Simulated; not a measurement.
# Ti3C2: the cost of one run

Computed with an electronic-structure code (DFT PBE, scalar-relativistic, plane waves, PAW, unless a step's input says otherwise).

1 further run of the same task is left out (it didn't finish).

## 1. The starting structure

It takes space group P6_3/mmc (No. 194, hexagonal). The conventional cell has a = 3.067 Å, b = 3.067 Å, c = 15.117 Å, α = 90.00°, β = 90.00°, γ = 120.00°. Around Ti (site symmetry 3m) lie 3 C at 2.06 Å. Ti (site symmetry -3m) is surrounded by 6 C at 2.20 Å. C (site symmetry 3m) is surrounded by 6 Ti at 2.06 to 2.20 Å.

Coordinates:

```
CELL_PARAMETERS angstrom
3.06660 0.00000 0.00000
-1.53330 2.65576 0.00000
0.00000 0.00000 15.11715
ATOMIC_POSITIONS crystal
Ti 0.33333 0.66667 0.84388
Ti 0.66667 0.33333 0.34388
Ti 0.66667 0.33333 0.15612
Ti 0.33333 0.66667 0.65612
Ti 0.00000 0.00000 0.00000
Ti 0.00000 0.00000 0.50000
C 0.66667 0.33333 0.91410
C 0.33333 0.66667 0.41410
C 0.66667 0.33333 0.58590
C 0.33333 0.66667 0.08590
```

This is candidate A: structure listed in a database for this formula (P6_3/mmc, No. 194).

(A quick probe on a coarse mesh, which set the mesh and smearing, is not shown.)

## 3. Relaxing cell and atoms (candidate A)

input.yaml reads:

```yaml
crystal:
  lattice:
    - [3.0666049652, 0.0, 0.0]
    - [-1.5333024826, 2.6557578032, 0.0]
    - [0.0, 0.0, 15.11715007]
  atoms:
    - { symbol: Ti, position: [0.33333333, 0.66666667, 0.84387771] }
    - { symbol: Ti, position: [0.66666667, 0.33333333, 0.34387771] }
    - { symbol: Ti, position: [0.66666667, 0.33333333, 0.15612229] }
    - { symbol: Ti, position: [0.33333333, 0.66666667, 0.65612229] }
    - { symbol: Ti, position: [0.0, 0.0, 0.0] }
    - { symbol: Ti, position: [0.0, 0.0, 0.5] }
    - { symbol: C, position: [0.66666667, 0.33333333, 0.91410376] }
    - { symbol: C, position: [0.33333333, 0.66666667, 0.41410376] }
    - { symbol: C, position: [0.66666667, 0.33333333, 0.58589624] }
    - { symbol: C, position: [0.33333333, 0.66666667, 0.08589624] }
basis:
  ecutwfc: 420
kpoints:
  mp_grid: { grid: [12, 12, 4] }
hamiltonian:
  xc: pbe
scf:
  occupations: { method: gaussian, width: 0.1 }
output:
  forces: true
  stress: true
  eigenvalues: true
relax:
  adjacent_minimum: "off"
  f_tol: 0.01
  max_steps: 80
  cell: { stress_tol: 0.05 }
```

The run is started by

```sh
dft run input.yaml --threads 1 --pin off --max-ram 2560MiB --backend cpu --events-out ev --progress --plain --runs-dir out
```

Q: Estimate wall time and peak memory on 1 thread of Arm Neoverse V1, shared host.

About 2.2 min, with a peak of 0.58 GiB.
